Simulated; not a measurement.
Debugging a rigid scan of one bond length of BBrFH, SMILES FBBr (Python API).

Script `bbrfh.py`:
```python
"""Potential curve of BBrFH along one bond."""

import dft
from ase import Atoms
import matplotlib.pyplot as plt
import numpy as np

atoms = Atoms(["F", "B", "Br", "H"], positions=[
    (1.2476, -0.3566, -0.8128),
    (0.0652, -0.1598, 0.0602),
    (-1.1991, 1.4017, -0.171),
    (-0.0582, -0.9456, 0.9033),
])
system = dft.Crystal.molecule_from_ase(atoms)

symbols = [site.symbol for site in system.cartesian_sites]
start = np.array([site.position_ang for site in system.cartesian_sites])
axis = (start[2] - start[1]) / np.linalg.norm(start[2] - start[1])
moving = [2]
lengths, energies = [1.78, 1.861, 1.942, 2.022, 2.103, 2.184, 2.265, 2.386], []
for length in lengths:
    xyz = start.copy()
    xyz[moving] += (length - np.linalg.norm(start[2] - start[1])) * axis
    point = dft.Crystal.molecule()
    for symbol, place in zip(symbols, xyz):
        point = point.atom(symbol, place.tolist())
    base = (
        point.calculation()
        .basis(gaussian="def2-SVP")  # atom-centred Gaussian functions
        .functional("r2scan0")
        .basis(500)  # plane waves up to this kinetic energy
    )
    summary = base.run(threads=1).report
    energies.append(summary["free_energy_ev"])
    print(f"r = {length:6.3f} A  E = {energies[-1]:.5f} eV  <S^2> = {abs(summary['mean_field']['state']['spin_squared']):.3f}")

# quartic fit about the minimum
fit = np.polynomial.Polynomial.fit(lengths, np.array(energies) - min(energies), 4).convert()
roots = [r.real for r in fit.deriv().roots() if abs(r.imag) < 1e-9 and fit.deriv(2)(r.real) > 0]
r_e = min(roots, key=lambda r: abs(r - lengths[int(np.argmin(energies))]))
print(f"minimum of the fit at {r_e:.4f} A, force constant {fit.deriv(2)(r_e):.2f} eV/A^2")
plt.figure(figsize=(4.5, 3))
plt.plot(lengths, np.array(energies) - min(energies), "o-")
plt.xlabel("bond length (A)")
plt.ylabel("E - E(min) (eV)")
plt.tight_layout()
plt.savefig("scan.png", dpi=100)
```

```console
$ python bbrfh.py
Traceback (most recent call last):
  File "bbrfh.py", line 33, in <module>
    summary = base.run(threads=1).report
              ~~~~~~~~^^^^^^^^^^^
  ...
dft.RefusalError: invalid value for `basis.gaussian`: such a run doesn't read basis.ecutwfc; remove what it names
$ echo $?
1
```
(Library frames cut from the traceback.)

Find the fault and give the corrected script.

The fault: a plane-wave cutoff beside a Gaussian basis. The change:

```diff
--- before
+++ after
@@ -30,3 +30,2 @@
         .functional("r2scan0")
-        .basis(500)  # plane waves up to this kinetic energy
     )
```

The mended script runs so:

```console
$ python bbrfh.py
r =  1.780 A  E = -73443.95623 eV  <S^2> = 0.000
r =  1.861 A  E = -73444.06158 eV  <S^2> = 0.000
r =  1.942 A  E = -73444.01060 eV  <S^2> = 0.000
r =  2.022 A  E = -73443.85548 eV  <S^2> = 0.000
r =  2.103 A  E = -73443.62783 eV  <S^2> = 0.000
r =  2.184 A  E = -73443.35479 eV  <S^2> = 0.000
r =  2.265 A  E = -73443.05480 eV  <S^2> = 0.000
r =  2.386 A  E = -73442.58395 eV  <S^2> = 0.000
minimum of the fit at 1.8714 A, force constant 22.31 eV/A^2
```

Reading the output:
- Total energies depend on the basis set; only differences at equal settings carry meaning.
- The rest of the molecule is held rigid at a force-field or estimated start geometry, and the basis set is modest; single-reference methods fail as a bond breaks.
- The orbitals are restricted, so S² is zero by construction.
- Finished in 22 s on 1 thread of Arm Neoverse V1, with other jobs on the host, peak memory 0.24 GiB.

(Lines on the test bed's own set-up are left out of the output.)
